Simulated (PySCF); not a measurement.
**GeH9NSi2: a tour of settings**

Which settings matter for GeH9NSi2 (`[SiH3][N]([SiH3])[GeH3]`), and how do bad ones show?

The runs use PySCF 2.14.0, with density-fitted response routines of our own; the level of theory stands in each step. All values are computed, except where a source is named. Atoms count from 0, in the outputs and in this text.

## 1. Starting geometry

13 atoms, charge 0, multiplicity 1; geometry from: GFN2-xTB.

Bonds of the start (Å): Si0–N1 1.74, N1–Si2 1.74, N1–Ge3 1.83, Si0–H4 1.46, Si0–H5 1.47, Si0–H6 1.47, Si2–H7 1.46, Si2–H8 1.47, Si2–H9 1.47, Ge3–H10 1.50, Ge3–H11 1.50, Ge3–H12 1.50.

## 2. Excited states and response: OPBE/Sadlej pVTZ

Job settings and geometry (Å):

```
{"job": {"kind": "uv", "xc": "OPBE", "basis": "Sadlej pVTZ", "nstates": 6, "ntriplets": 5, "tda": false}, "charge": 0, "multiplicity": 1}
Si     0.109539     1.701987     0.536811
N     -0.029253     0.090597    -0.106764
Si    -1.573149    -0.679858    -0.335858
Ge     1.441646    -0.993520     0.016079
H     -0.957955     2.492637    -0.071000
H     -0.013105     1.701762     2.001530
H      1.434566     2.197374     0.154293
H     -2.479162     0.338185    -0.861453
H     -1.364918    -1.766744    -1.296096
H     -2.085103    -1.228791     0.927526
H      1.562070    -1.586969     1.393866
H      1.292769    -2.099174    -0.983769
H      2.657666    -0.167000    -0.271487
```

Method: TDDFT OPBE/Sadlej pVTZ, vertical, gas phase, core orbitals frozen in the response.

Command:

```bash
> OMP_NUM_THREADS=1 python probes_run.py task.json out
```

This one command runs all jobs of the session in turn.

The log of the run:

```text
coarse grid: 47608 points
cycle   1  E = -2716.5320326191  dE = -1.860e+00  |g| = 1.036e+00  |ddm| = 1.494e+03
cycle   2  E = -2716.2233680111  dE =  3.087e-01  |g| = 1.552e+00  |ddm| = 4.405e+00
cycle   3  E = -2716.5714337783  dE = -3.481e-01  |g| = 4.335e-01  |ddm| = 3.348e+00
cycle   4  E = -2716.6116692504  dE = -4.024e-02  |g| = 1.880e-01  |ddm| = 1.201e+00
cycle   5  E = -2716.6163259279  dE = -4.657e-03  |g| = 1.987e-02  |ddm| = 2.764e-01
cycle   6  E = -2716.6163816127  dE = -5.568e-05  |g| = 5.455e-03  |ddm| = 5.724e-02
cycle   7  E = -2716.6163906859  dE = -9.073e-06  |g| = 1.084e-03  |ddm| = 2.123e-02
final grid: 96232 points
cycle   8  E = -2716.6163317038  dE =  3.029e-10  |g| = 1.406e-03  |ddm| = 3.641e-02
cycle   9  E = -2716.6163309477  dE =  7.560e-07  |g| = 2.283e-03  |ddm| = 9.564e-03
cycle  10  E = -2716.6163322469  dE = -1.299e-06  |g| = 5.586e-04  |ddm| = 5.540e-03
cycle  11  E = -2716.6163323170  dE = -7.006e-08  |g| = 8.043e-05  |ddm| = 1.248e-03
cycle  12  E = -2716.6163323178  dE = -8.213e-10  |g| = 7.091e-06  |ddm| = 1.194e-04
converged SCF energy = -2716.6163323178

Static polarisability (au): isotropic 92.257, principal 80.273 97.560 98.937

Singlet excitations
state   eV       nm        f      main configurations
  1   5.1519    240.7   0.00125   H->L 0.98
  2   5.5030    225.3   0.03454   H->L+1 0.98
  3   5.9081    209.9   0.00221   H->L+2 1.00
  4   6.0166    206.1   0.00093   H->L+3 1.00
  5   6.1585    201.3   0.00224   H->L+5 0.62, H->L+6 0.19, H->L+4 0.18
  6   6.1710    200.9   0.00027   H->L+4 0.78, H->L+5 0.21

Triplet excitations (Tamm-Dancoff, eV): 4.8726 5.4164 5.8410 5.9641 6.0232
```

Run time: 46 s. Hardware: 1 thread of Arm Neoverse V1, shared host; peak memory 0.73 GiB.

Frontier orbitals and where they lie:

```csv
orbital,eV,atoms
HOMO−3,-8.31,"N1 22 %, Ge3 18 %, H11 12 %"
HOMO−2,-8.08,"N1 23 %, Si2 16 %, Si0 15 %"
HOMO−1,-8.04,"Si0 16 %, Si2 16 %, Ge3 14 %"
HOMO,-6.10,"N1 52 %, Si0 10 %, Si2 10 %"
LUMO,-1.02,"Si2 19 %, Si0 19 %, Ge3 18 %"
LUMO+1,-0.63,"Ge3 13 %, H10 12 %, H11 11 %"
LUMO+2,-0.20,"Si0 21 %, Si2 21 %, Ge3 20 %"
```

With each of the 6 states as a Gaussian band of 0.4 eV half-width at 1/e, the curve within the window shown has maxima at 225 nm (ε 1,500) L/(mol cm). Beyond the last state computed it falls off for lack of states. The curve at chosen wavelengths:

(nm, ε (L/mol/cm)): (192, 82), (195, 130), (198, 191), (202, 300), (205, 412), (208, 560), (211, 745), (214, 954), (218, 1226), (221, 1380), (224, 1461), (227, 1455), (230, 1367), (234, 1157), (237, 964), (240, 767), (243, 586), (246, 432), (250, 274), (253, 189), (256, 127), (259, 83), (262, 54), (266, 30), (269, 19), (272, 12)

Ground-state properties from the same run:

```
           property  computed
  dipole moment (D)      0.38
polarisability (Å³)     13.67
 HOMO–LUMO gap (eV)      5.08
      −ε(HOMO) (eV)      6.10
```

## 3. Spin-spin couplings: PBE/pcseg-1

The job, as its differences from that of step 2:

```diff
@@ -1,2 +1,2 @@
-{"job": {"kind": "uv", "xc": "OPBE", "basis": "Sadlej pVTZ", "nstates": 6, "ntriplets": 5, "tda": false}, "charge": 0, "multiplicity": 1}
+{"job": {"kind": "j", "xc": "PBE", "basis": "pcseg-1", "scf": {"aux": "def2-universal-jkfit"}, "grid": 3}, "charge": 0, "multiplicity": 1}
 Si     0.109539     1.701987     0.536811
```

Level: PBE/pcseg-1 indirect spin-spin coupling, non-relativistic, gas phase.

The log of the run:

```text
final grid: 161176 points
cycle   1  E = -2715.1345281588  dE = -5.331e-01  |g| = 5.405e-01  |ddm| = 3.616e+00
cycle   2  E = -2714.8680604139  dE =  2.665e-01  |g| = 1.170e+00  |ddm| = 1.817e+00
cycle   3  E = -2715.1939178107  dE = -3.259e-01  |g| = 1.475e-01  |ddm| = 1.440e+00
cycle   4  E = -2715.1997717696  dE = -5.854e-03  |g| = 2.777e-02  |ddm| = 2.356e-01
cycle   5  E = -2715.2000191904  dE = -2.474e-04  |g| = 6.609e-03  |ddm| = 5.973e-02
cycle   6  E = -2715.2000333437  dE = -1.415e-05  |g| = 1.916e-03  |ddm| = 1.301e-02
cycle   7  E = -2715.2000348152  dE = -1.472e-06  |g| = 1.318e-04  |ddm| = 3.711e-03
cycle   8  E = -2715.2000348212  dE = -5.996e-09  |g| = 3.931e-05  |ddm| = 3.036e-04
cycle   9  E = -2715.2000348218  dE = -6.130e-10  |g| = 9.679e-06  |ddm| = 9.031e-05
converged SCF energy = -2715.2000348218

Indirect spin-spin couplings (Hz)
  i      j    bonds     total        FC       PSO       DSO        SD
  0 Si   1 N    1      8.517    10.350    -2.208     0.076     0.299
  0 Si   2 Si   2     -0.797    -0.480    -0.219    -0.008    -0.090
  0 Si   4 H    1   -197.851  -197.903     1.083    -0.311    -0.720
  0 Si   5 H    1   -194.594  -194.630     1.052    -0.318    -0.698
  0 Si   6 H    1   -196.271  -196.305     1.075    -0.343    -0.698
  0 Si   7 H    3     -2.302    -2.402     0.102    -0.057     0.055
  0 Si   8 H    3     -7.475    -7.675    -0.045     0.296    -0.051
  0 Si   9 H    3      0.415     0.260     0.054     0.082     0.019
  0 Si  10 H    3      0.505     0.233     0.058     0.184     0.028
  0 Si  11 H    3     -6.967    -7.450    -0.043     0.559    -0.034
  0 Si  12 H    3     -2.736    -2.816     0.083    -0.062     0.059
  1 N    2 Si   1      8.507    10.339    -2.206     0.076     0.299
  1 N    4 H    2     -3.942    -3.925     0.009    -0.035     0.009
  1 N    5 H    2     -1.994    -1.955    -0.032    -0.005    -0.001
  1 N    6 H    2     -3.650    -3.624     0.009    -0.042     0.007
  1 N    7 H    2     -3.941    -3.923     0.008    -0.035     0.009
  1 N    8 H    2     -3.669    -3.644     0.009    -0.042     0.007
  1 N    9 H    2     -1.998    -1.960    -0.032    -0.006    -0.001
  1 N   10 H    2     -1.652    -1.841    -0.086     0.241     0.035
  1 N   11 H    2     -3.810    -3.983    -0.051     0.203     0.021
  1 N   12 H    2     -3.807    -3.979    -0.051     0.203     0.021
  2 Si   4 H    3     -2.301    -2.401     0.102    -0.057     0.055
  2 Si   5 H    3      0.418     0.263     0.054     0.082     0.019
  2 Si   6 H    3     -7.449    -7.648    -0.045     0.296    -0.051
  2 Si   7 H    1   -197.882  -197.934     1.084    -0.311    -0.721
  2 Si   8 H    1   -196.318  -196.352     1.076    -0.343    -0.699
  2 Si   9 H    1   -194.625  -194.662     1.054    -0.318    -0.699
  2 Si  10 H    3      0.501     0.231     0.059     0.183     0.028
  2 Si  11 H    3     -2.714    -2.795     0.083    -0.061     0.059
  2 Si  12 H    3     -6.985    -7.467    -0.043     0.560    -0.034
  4 H    5 H    2      5.526     6.910     0.518    -1.901         -
  4 H    6 H    2      0.276     1.702     0.499    -1.925         -
  4 H    7 H    4      1.096    -0.111    -0.533     1.740         -
  4 H    8 H    4     -0.240     0.462     0.380    -1.082         -
  4 H    9 H    4     -0.215     0.117     0.224    -0.556         -
  4 H   10 H    4     -1.303     0.004     0.498    -1.805         -
  4 H   11 H    4      1.278     2.545     0.483    -1.751         -
  4 H   12 H    4     -0.456     0.330     0.376    -1.161         -
  5 H    6 H    2      5.658     6.870     0.491    -1.703         -
  5 H    7 H    4     -0.217     0.117     0.225    -0.559         -
  5 H    8 H    4     -1.002    -0.041     0.505    -1.466         -
  5 H    9 H    4      0.495     0.177    -0.072     0.390         -
  5 H   10 H    4      0.428    -0.045    -0.097     0.570         -
  5 H   11 H    4     -2.166    -0.151     0.504    -2.518         -
  5 H   12 H    4     -0.242     0.142     0.202    -0.586         -
  6 H    7 H    4     -0.238     0.463     0.380    -1.080         -
  6 H    8 H    4      0.535     1.357     0.479    -1.300         -
  6 H    9 H    4     -1.007    -0.046     0.505    -1.466         -
  6 H   10 H    4     -0.900     0.073     0.234    -1.208         -
  6 H   11 H    4     -0.971     1.024     0.393    -2.388         -
  6 H   12 H    4      1.831    -0.234    -0.580     2.646         -
  7 H    8 H    2      0.290     1.717     0.500    -1.927         -
  7 H    9 H    2      5.502     6.886     0.518    -1.902         -
  7 H   10 H    4     -1.308    -0.001     0.498    -1.805         -
  7 H   11 H    4     -0.458     0.326     0.375    -1.159         -
  7 H   12 H    4      1.282     2.551     0.484    -1.753         -
  8 H    9 H    2      5.626     6.840     0.491    -1.705         -
  8 H   10 H    4     -0.887     0.076     0.232    -1.196         -
  8 H   11 H    4      1.812    -0.252    -0.580     2.644         -
  8 H   12 H    4     -0.980     1.021     0.394    -2.396         -
  9 H   10 H    4      0.438    -0.038    -0.098     0.575         -
  9 H   11 H    4     -0.250     0.141     0.204    -0.595         -
  9 H   12 H    4     -2.161    -0.148     0.503    -2.516         -
 10 H   11 H    2      7.118    11.068     0.595    -4.545         -
 10 H   12 H    2      7.118    11.071     0.595    -4.549         -
 11 H   12 H    2      2.599     6.935     0.611    -4.948         -
```

Wall time 19 s (1 thread of Arm Neoverse V1, shared host).

This basis has no tight s functions, so the Fermi-contact terms are rough.

Couplings of 1 Hz or more over one to four bonds, nine at most for each number, with means over like pairs (isotopes 1H, 15N, 29Si):

| pair | bonds | J (Hz) | Fermi contact (Hz) |
| --- | --- | --- | --- |
| Si0–H4 | 1 | -196.3 | -196.3 |
| Si0–N1 | 1 | 8.5 | 10.3 |
| H10–H11 | 2 | 5.6 | 9.7 |
| H4–H5 | 2 | 3.8 | 5.2 |
| N1–H4 | 2 | -3.2 | -3.2 |
| N1–H10 | 2 | -3.1 | -3.3 |
| Si0–H7 | 3 | -3.1 | -3.3 |
| Si0–H10 | 3 | -3.1 | -3.3 |

Means hide unlike values in this fixed geometry: H10–H11 from 2.6 to 7.1 Hz; H4–H5 from 0.3 to 5.7 Hz; Si0–H7 from -7.5 to 0.4 Hz. They hold only if the pairs exchange fast.

The spin-dipole term was solved for some atoms only; pairs without it lack that part.

The response was solved for the nuclei of H, N, Si alone, so couplings that need other nuclei can be missing.

Quadrupole couplings from the field gradients of the same density:

```
atom  isotope  eQq/h (MHz)     η
 Ge3     73Ge        -53.4  0.02
  N1      14N       -2.993  0.29
```

(Continued in part 2 of 2.)
